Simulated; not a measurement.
Working through vertical energies of changing the electron count of BFGeH₄O, SMILES O[B](F)[GeH3]

Program: an electronic-structure code through its Python package.

The cells in order, each with its output:

**Cell 1**
```python
import dft as az
```

**Cell 2**
```python
def total_energy(molecule, charge=0, unpaired=0):
    calc = molecule.calculation().basis(gaussian="def2-SVPD").functional("B3LYP")
    if charge:
        calc = calc.charge(charge)
    if unpaired:
        calc = calc.spin("collinear", total=unpaired)
    return calc.run(threads=1, backend="cpu").report["free_energy_ev"]
```

**Cell 3**
```python
geometry = (
    az.Crystal.molecule()
    .atom("O", (1.6143, 1.1321, -0.0032))
    .atom("B", (0.9169, -0.1317, 0.0804))
    .atom("F", (1.6889, -1.3287, 0.1017))
    .atom("Ge", (-1.0172, -0.2448, 0.1729))
    .atom("H", (1.6377, 1.3425, -1.0054))
    .atom("H", (-1.5969, 0.5261, 1.4245))
    .atom("H", (-1.6798, 0.3748, -1.096))
    .atom("H", (-1.4717, -1.7274, 0.2693))
)
```

**Cell 4**
```python
# delta-SCF style differences, no relaxation
parent = total_energy(geometry, 0, 0)
cation = total_energy(geometry, 1, 1)
print(f"E(N)   = {parent:.5f} eV")
print(f"E(N-1) = {cation:.5f} eV  (1 unpaired)")
print(f"vertical ionisation energy {cation - parent:.3f} eV")
anion = total_energy(geometry, -1, 1)
print(f"E(N+1) = {anion:.5f} eV  (1 unpaired)")
print(f"vertical electron affinity {parent - anion:.3f} eV" + ("" if anion < parent else " (unbound in this basis)"))
print(f"fundamental gap IP - EA = {cation + anion - 2 * parent:.3f} eV")
```
Output:
```text
E(N)   = -62015.91789 eV
E(N-1) = -62004.99897 eV  (1 unpaired)
vertical ionisation energy 10.919 eV
E(N+1) = -62015.77040 eV  (1 unpaired)
vertical electron affinity -0.147 eV (unbound in this basis)
fundamental gap IP - EA = 11.066 eV
```

At this unrelaxed geometry removing an electron costs 10.92 eV and an added one is unbound in this basis (by 0.15 eV).

What to keep in mind:
- These settings explore the input space; basis and method may be short of convergence.
- The geometry is a force-field or estimated start, not a minimum of this method, and the basis set is short of its limit. All parts are taken at fixed geometry, without zero-point energy. At an unrelaxed start these energies can be a whole eV from those at the minimum, and a small affinity can change sign.
- b3lyp holds the VWN-RPA fit, as in Gaussian; the form of ORCA and Turbomole is b3lyp5.
- A negative electron affinity means that the anion is unbound here; its size hangs on the basis and tends to about zero as the basis grows, and so does its part in any gap built on it.
- Wall time of the script: 25 s on 1 thread of Intel(R) Xeon(R) 6975P-C (Granite Rapids) (shared host), peak memory 0.49 GiB.

(Lines on the test bed's own set-up are left out of the output.)
